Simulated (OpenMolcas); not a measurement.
# Si, step by step

Aim: a series of 9 runs (ROHF/def2-TZVP, CASSCF(4,4)/def2-TZVP, CASPT2(4,4)/def2-TZVP, CASPT2[IPEA 0](4,4)/def2-TZVP, SC-NEVPT2(4,4)/def2-TZVP, PC-NEVPT2(4,4)/def2-TZVP, MC-PDFT[tPBE](4,4)/def2-TZVP, MC-PDFT[ftPBE](4,4)/def2-TZVP, and more) of Si. 

The calculation is run with OpenMolcas 26.06.

### 1 A single-point energy at ROHF/def2-TZVP (run 1)

Contents of step1.input:

```
>>> EXPORT MOLCAS_PRINT=2
&GATEWAY
BASLIB = $CurrDir
BASISSET
Si.def2-TZVP....
Si1 0.000000 0.000000 0.000000 angstrom
End of Basis
&SEWARD
&SCF
UHF
SPIN = 3
PRORBITALS = 1 1
&RASSCF
FILEORB = $Project.UnaOrb
SPIN = 3
NACTEL = 2 0 0
INACTIVE = 6
RAS2 = 2
OUTORBITALS = Canonical
ORBLISTING = Nothing
```

The basis set def2-TZVP is read from a file made from the Basis Set Exchange's data (not shown).

Launch:

```console
$ export MOLCAS_MEM=1860
$ pymolcas step1.input > step1.log
```

What it wrote:

```text
--- Start Module: gateway ---
[...]
--- Stop Module: gateway /rc=_RC_ALL_IS_WELL_ ---
[...]
      Basis functions           37
[...]
--- Start Module: scf ---
[...]
       Convergence after  19 Iterations
[...]
::    Total SCF energy                               -288.8507934926
[...]
      Total spin, S                                     1.0050242323
[...]
--- Stop Module: scf /rc=_RC_ALL_IS_WELL_ ---
[...]
--- Start Module: rasscf ---
[...]
      Number of active orbitals                  2
[...]
      Spin quantum number                      1.0
[...]
      Active orbitals                            2
[...]
      Number of CSFs                             1
[...]
      Number of root(s) required                 1
[...]
      Convergence after  7 iterations
[...]
      printout of CI-coefficients larger than  0.05 for root  1
      energy=    -288.846568
      conf/sym  11     Coeff  Weight
             1  uu   1.00000 1.00000
      Natural orbitals and occupation numbers for root  1
      sym 1:   1.000000   1.000000
      ************************************************************************************************************************
      *                                                    Final results                                                     *
[...]
::    RASSCF root number  1 Total energy:   -288.84656803
[...]
      Total electronic charge=   14.000000
      Total            charge=   -0.000000
[...]
      Dipole Moment (debye):
      Origin of the operator (angstrom)=    0.0000    0.0000    0.0000
                   X= -1.2788E-12               Y= -6.5157E-12               Z=  7.2130E-11           Total=  7.2435E-11
      Quadrupole Moment (debye*angstrom):
[...]
--- Stop Module: rasscf /rc=_RC_ALL_IS_WELL_ ---
[...]
```

It took 4.5 s on 1 thread of AMD EPYC 7R43 (Zen 3), shared host; peak memory 0.37 GiB.

### 2 The Si atom: a single-point energy at CASSCF(4,4)/def2-TZVP (run 2)

Contents of step2.inp:

```
* Si CASSCF
>>> EXPORT MOLCAS_PRINT=2

&gateway
  baslib
  $CurrDir
  basisset
  Si.def2-TZVP....
  Si1 0.000000 0.000000 0.000000 angstrom
  End of Basis

&seward

&rasscf
  fileorb
  $CurrDir/step1.RasOrb
  spin
  3
  nactel
  4 0 0
  inactive
  5
  ras2
  4
  orblisting
  Nothing
  orbappear
  Compact
```

The basis set def2-TZVP is read from a file made from the Basis Set Exchange's data (not shown).

Run the same way, it converges to -288.85989 Eh (log not shown).

Run 3 isn't shown in full; the table further down has it.

### 3 The Si atom: the energy at CASPT2[IPEA 0](4,4)/def2-TZVP (run 4)

Contents of step4.input:

```
* Si CASPT2

&GATEWAY
 BasLib=$CurrDir
 BasisSet
 Si.def2-TZVP....
 Si1 0.000000 0.000000 0.000000 angstrom
 End of Basis

&SEWARD

&RASSCF
 FileOrb=$CurrDir/step2.RasOrb
 Spin=3
 Nactel=4 0 0
 Inactive=5
 Ras2=4
 OrbListing=Nothing
 OrbAppear=Compact

&CASPT2
 IPEA=0
 Imaginary=0.1
 Frozen=5
```

The basis set def2-TZVP is read from a file made from the Basis Set Exchange's data (not shown).

Run the same way, it converges to -288.91790 Eh (log not shown).

Runs 5 to 8 aren't shown in full; the table further down has their settings and results.

### 4 The Si atom: the energy at MRCI(4,4)/def2-TZVP (run 9)

Contents of step9.input:

```
&GATEWAY
BASLIB=$CurrDir
BASISSET
Si.def2-TZVP....
Si1 0.000000 0.000000 0.000000 angstrom
End of Basis
&SEWARD
&RASSCF
FILEORB=$CurrDir/step2.RasOrb
SPIN=3
NACTEL=4 0 0
INACTIVE=5
RAS2=4
ORBLISTING=Nothing
ORBAPPEAR=Compact
&MOTRA
LUMORB
FROZEN=5
&GUGA
ELECTRONS=4
SPIN=3
INACTIVE=0
ACTIVE=4
CIALL=1
&MRCI
SDCI
```

The basis set def2-TZVP is read from a file made from the Basis Set Exchange's data (not shown).

Run the same way, it converges to -288.92595 Eh (log not shown).

### 5 All runs side by side

| run | level | active rule | inactive | energy (Eh) | dipole moment (D) of the reference | wall time |
| --- | --- | --- | --- | --- | --- | --- |
| 1 | ROHF/def2-TZVP | – | – | -288.846568 | 0.00 | 4.5 s |
| 2 | CASSCF(4,4)/def2-TZVP | full valence | 5 | -288.859887 | 0.00 | 3.3 s |
| 3 | CASPT2(4,4)/def2-TZVP | full valence | 5 | -288.908219 | 0.00 | 3.3 s |
| 4 | CASPT2[IPEA 0](4,4)/def2-TZVP | full valence | 5 | -288.917897 | 0.00 | 3.3 s |
| 5 | SC-NEVPT2(4,4)/def2-TZVP | full valence | 5 | -288.910825 | 0.00 | 3.3 s |
| 6 | PC-NEVPT2(4,4)/def2-TZVP | full valence | 5 | -288.911030 | 0.00 | 3.3 s |
| 7 | MC-PDFT[tPBE](4,4)/def2-TZVP | full valence | 5 | -289.213655 | 0.00 | 3.6 s |
| 8 | MC-PDFT[ftPBE](4,4)/def2-TZVP | full valence | 5 | -289.278830 | 0.00 | 3.6 s |
| 9 | MRCI(4,4)/def2-TZVP | full valence | 5 | -288.925951 | 0.00 | 4.2 s |

### 6 Results

| quantity | value |
| --- | --- |
| Si atom, run 9: total energy | -288.92595 Eh |
| Si atom, run 9: dipole moment (CASSCF density) | 0.00 D |

In words: Below the ROHF energy at the same shape and in the same basis (def2-TZVP): CASSCF(4,4) -13.3 mEh; CASPT2(4,4) -61.7 mEh; CASPT2[IPEA 0](4,4) -71.3 mEh; SC-NEVPT2(4,4) -64.3 mEh; PC-NEVPT2(4,4) -64.5 mEh; MRCI(4,4) -79.4 mEh. Active-space methods hold only the correlation inside their space unless a perturbation or CI step follows. All runs together took 33 s, the longest 4.5 s.
